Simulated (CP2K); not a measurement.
# AM1 run of BSiH3SO (SMILES S[SiH]1BO1)

What is the vertical electron affinity of BSiH3SO at AM1? 

The calculation is run with CP2K 2026.2.

4 further runs of the same task are left out: 2 that didn't finish, 2 set aside as unsound or not needed.

**1. The molecule**

BSiH3SO has 7 atoms, charge 0, and is taken as a singlet. SMILES: `S[SiH]1BO1`. The shape is that of a GFN2-xTB optimisation. This is one conformer, not always the lowest.

Bond lengths: S1–Si2 2.156 Å, Si2–B3 1.891 Å, Si2–O4 1.829 Å, B3–O4 1.306 Å, S1–H5 1.323 Å, Si2–H6 1.454 Å, B3–H7 1.155 Å. Some angles: S1–Si2–B3 119.3°, S1–Si2–O4 104.1°, B3–Si2–O4 41.1°, Si2–B3–O4 66.9°, Si2–O4–B3 72.0°, S1–Si2–H6 107.3°, B3–Si2–H6 123.1°, O4–Si2–H6 99.5°, Si2–S1–H5 95.9°, Si2–B3–H7 157.9°.

**2. Energy and forces at AM1**

Input file gas.inp:

```
&force_eval
    method QS
    &dft
        charge 0
        multiplicity 1
        &qs
            method AM1
            eps_default 1.0E-10
            &se
                &coulomb
                    cutoff [angstrom] 50
                    rc_range [angstrom] 0
                &end coulomb
                &exchange
                    cutoff [angstrom] 50
                    rc_range [angstrom] 0
                &end exchange
            &end se
        &end qs
        &poisson
            periodic NONE
            poisson_solver ANALYTIC
        &end poisson
        &scf
            scf_guess ATOMIC
            eps_scf 1.0E-06
            max_scf 40
            &ot ON
                minimizer DIIS
                preconditioner FULL_ALL
            &end ot
            &outer_scf
                eps_scf 1.0E-06
                max_scf 5
            &end outer_scf
        &end scf
        &print
            &moments
                periodic F
                reference COM
                max_moment 1
            &end moments
            &mo_cubes
                nlumo 1
                nhomo -1
                write_cube F
            &end mo_cubes
            &hirshfeld OFF
            &end hirshfeld
        &end print
    &end dft
    &subsys
        &cell
            abc [angstrom] 12.2 11.7 9.6
            periodic NONE
        &end cell
        &coord
            UNIT bohr
            S     -3.8586507     0.4640789     1.1865590
            Si     0.1683746     1.0715881     1.0960034
            B      2.3206782    -1.6044909     0.1077144
            O      1.1963667    -0.5126260    -1.7977721
            H     -4.1269918     0.1648219    -1.2813288
            H      0.5838498     3.6842856     0.3529064
            H      3.7163732    -3.2676388     0.3359177
        &end coord
        &topology
            &center_coordinates
            &end center_coordinates
        &end topology
    &end subsys
    &print
        &forces ON
        &end forces
    &end print
&end force_eval

&global
    project gas
    run_type ENERGY_FORCE
    print_level MEDIUM
&end global
```

Started as:

```
$ OMP_NUM_THREADS=1 cp2k.psmp -i gas.inp > gas.out 2>&1
```

Output (excerpt; [...] marks lines left out):

```text
CP2K| version string:                                       CP2K version 2026.2
[...]
 GLOBAL| Method name                                                        CP2K
[...]
 GLOBAL| Run type                                                   ENERGY_FORCE
[...]
                             - Atoms:                                          7
[...]
                             - Spherical basis functions:                     19
[...]
 Number of electrons:                                                         22
[...]
     1 OT DIIS     0.15E+00    0.0     0.60332338       -22.0908442071 -2.21E+01
[...]
    13 OT DIIS     0.15E+00    0.0     0.00000044       -26.0461924832 -1.35E-10
  *** SCF run converged in    13 steps ***
  Core-core repulsion energy [eV]:                           1085.03221652552634
  Core Hamiltonian energy [eV]:                             -1140.92179165689390
  Two-electron integral energy [eV]:                        -1305.72673306189267
  Electronic energy [eV]:                                   -1793.78515818784012
  Total energy [eV]:                                         -708.75294166231390
  Atomic reference energy [eV]:                               707.56491227851257
  Heat of formation [kcal/mol]:                               -27.39661060148005
[...]
 SE_DIPOLE| Moment [Debye]         -2.26229427       0.80776863       0.34647924
 SE_DIPOLE| Derivative [a.u.]       0.00000000       0.00000000       0.00000000
 *** WARNING in qs_scf_post_se.F:140 :: Printing of MO cube files not ***
 *** implemented for Semi-Empirical method.                           ***
 ENERGY| Total FORCE_EVAL ( QS ) energy [hartree]            -26.046192483214668
 FORCES| Atomic forces [hartree/bohr]
 FORCES|   Atom     x               y               z               |f|
 FORCES|      1 -3.21143117E-02 -6.77121911E-03  1.18352132E-02   3.48891200E-02
 FORCES|      2  1.06766624E-02  2.11985035E-02  8.63113150E-03   2.52559716E-02
 FORCES|      3 -1.69567998E-02  2.46384926E-02 -1.23091223E-02   3.23435135E-02
 FORCES|      4  2.09393454E-02 -3.11353286E-02 -1.71269910E-02   4.12455900E-02
 FORCES|      5  1.10176955E-05  1.45145423E-03 -3.93099570E-03   4.19041381E-03
 FORCES|      6  5.83091970E-03  3.90156598E-03  9.84104815E-03   1.20858624E-02
 FORCES|      7  1.16131662E-02 -1.32834687E-02  3.05971609E-03   1.79074854E-02
 FORCES| Sum     5.41233725E-16 -2.25514052E-16 -1.51267887E-15
 FORCES| Total atomic force                                       1.62234025E-15
[...]
```

Run time: 1.3 s. Hardware: 1 thread of Intel Xeon Platinum 8375C at 2.90GHz (Ice Lake), shared host; peak memory 0.19 GiB.

**3. The doublet anion, same level**

Input file qs.inp:

```
&GLOBAL
 PROJECT_NAME qs
 RUN_TYPE ENERGY_FORCE
 PRINT_LEVEL MEDIUM
&END

&FORCE_EVAL
 METHOD QS
 &DFT
  CHARGE -1
  MULTIPLICITY 2
  UKS T
  &QS
   METHOD AM1
   EPS_DEFAULT 1.0E-10
   &SE
    &COULOMB
     CUTOFF [angstrom] 50
     RC_RANGE [angstrom] 0
    &END
    &EXCHANGE
     CUTOFF [angstrom] 50
     RC_RANGE [angstrom] 0
    &END
   &END
  &END
  &POISSON
   PERIODIC NONE
   POISSON_SOLVER ANALYTIC
  &END
  &SCF
   SCF_GUESS ATOMIC
   EPS_SCF 1.0E-06
   MAX_SCF 40
   &OT ON
    MINIMIZER DIIS
    PRECONDITIONER FULL_ALL
   &END
   &OUTER_SCF
    EPS_SCF 1.0E-06
    MAX_SCF 5
   &END
  &END
  &PRINT
   &MOMENTS
    PERIODIC F
    REFERENCE COM
    MAX_MOMENT 1
   &END
   &MO_CUBES
    NLUMO 3
    NHOMO -1
    WRITE_CUBE F
   &END
   &HIRSHFELD OFF
   &END
  &END
 &END
 &SUBSYS
  &CELL
   ABC [angstrom] 12.2 11.7 9.6
   PERIODIC NONE
  &END
  &COORD
   UNIT bohr
   S     -3.8586507     0.4640789     1.1865590
   Si     0.1683746     1.0715881     1.0960034
   B      2.3206782    -1.6044909     0.1077144
   O      1.1963667    -0.5126260    -1.7977721
   H     -4.1269918     0.1648219    -1.2813288
   H      0.5838498     3.6842856     0.3529064
   H      3.7163732    -3.2676388     0.3359177
  &END
  &TOPOLOGY
   &CENTER_COORDINATES
   &END
  &END
 &END
 &PRINT
  &FORCES ON
  &END
 &END
&END
```

Started as:

```
$ OMP_NUM_THREADS=1 cp2k.psmp -i qs.inp > qs.out 2>&1
```

Output (excerpt; [...] marks lines left out):

```text
CP2K| version string:                                       CP2K version 2026.2
[...]
 GLOBAL| Method name                                                        CP2K
[...]
 GLOBAL| Run type                                                   ENERGY_FORCE
[...]
                             - Atoms:                                          7
[...]
                             - Spherical basis functions:                     19
[...]
 Number of electrons:                                                         12
[...]
     1 OT DIIS     0.15E+00    0.0     0.27650957       -22.3939278241 -2.24E+01
[...]
    24 OT DIIS     0.15E+00    0.0     0.00000069       -26.1095368949 -1.80E-10
  *** SCF run converged in    24 steps ***
  Core-core repulsion energy [eV]:                           1085.03221652552634
  Core Hamiltonian energy [eV]:                             -1170.48289080379595
  Two-electron integral energy [eV]:                        -1250.05191297179999
  Electronic energy [eV]:                                   -1795.50884728969572
  Total energy [eV]:                                         -710.47663076416961
  Atomic reference energy [eV]:                               707.56491227851257
  Heat of formation [kcal/mol]:                               -67.14582873147054
[...]
 SE_DIPOLE| Moment [Debye]         -2.78206421       0.72787343       1.21678126
 SE_DIPOLE| Derivative [a.u.]       0.00000000       0.00000000       0.00000000
[...]
 ENERGY| Total FORCE_EVAL ( QS ) energy [hartree]            -26.109536895005270
 FORCES| Atomic forces [hartree/bohr]
 FORCES|   Atom     x               y               z               |f|
 FORCES|      1 -2.38304675E-02 -5.64486926E-03  1.23168772E-03   2.45208643E-02
 FORCES|      2  5.44766383E-03  1.35949806E-02  2.26162344E-02   2.69442869E-02
 FORCES|      3 -2.37639159E-02  4.23815881E-02  2.10399102E-03   4.86348587E-02
 FORCES|      4  2.23492384E-02 -4.00480126E-02 -3.03541452E-02   5.49973263E-02
 FORCES|      5 -3.67897907E-03  3.62103654E-04  1.59151373E-03   4.02478844E-03
 FORCES|      6  1.00801049E-02  6.14385556E-03  7.58911375E-03   1.40338919E-02
 FORCES|      7  1.33963553E-02 -1.67896461E-02 -4.77839538E-03   2.20042635E-02
 FORCES| Sum    -4.99600361E-16  0.00000000E+00  4.16333634E-17
 FORCES| Total atomic force                                       5.01332083E-16
[...]
```

Run time: 1.9 s. Hardware: 1 thread of Intel Xeon Platinum 8375C at 2.90GHz (Ice Lake), shared host; peak memory 0.19 GiB.

**4. Summary of results**

Level: AM1.

| quantity | value |
| --- | --- |
| singlet BSiH3SO: total energy | -26.04619 Eh |
| singlet BSiH3SO: dipole moment | 2.43 D |
| singlet BSiH3SO: heat of formation at this unrelaxed shape | -27.4 kcal/mol |
| singlet BSiH3SO: largest force on an atom | 2.121 eV/Å |
| doublet anion: total energy | -26.10954 Eh |
| doublet anion: heat of formation at this unrelaxed shape | -67.1 kcal/mol |
| doublet anion: largest force on an atom | 2.828 eV/Å |
| vertical electron affinity (to the doublet anion) | 1.724 eV |

In words: At fixed nuclei the extra electron is bound by 1.72 eV (40 kcal/mol). The largest force (singlet BSiH3SO) is 2.12 eV/Å: the shape isn't a stationary point for this species at this level. A minimal valence basis can't be trusted even for the sign of an electron affinity.
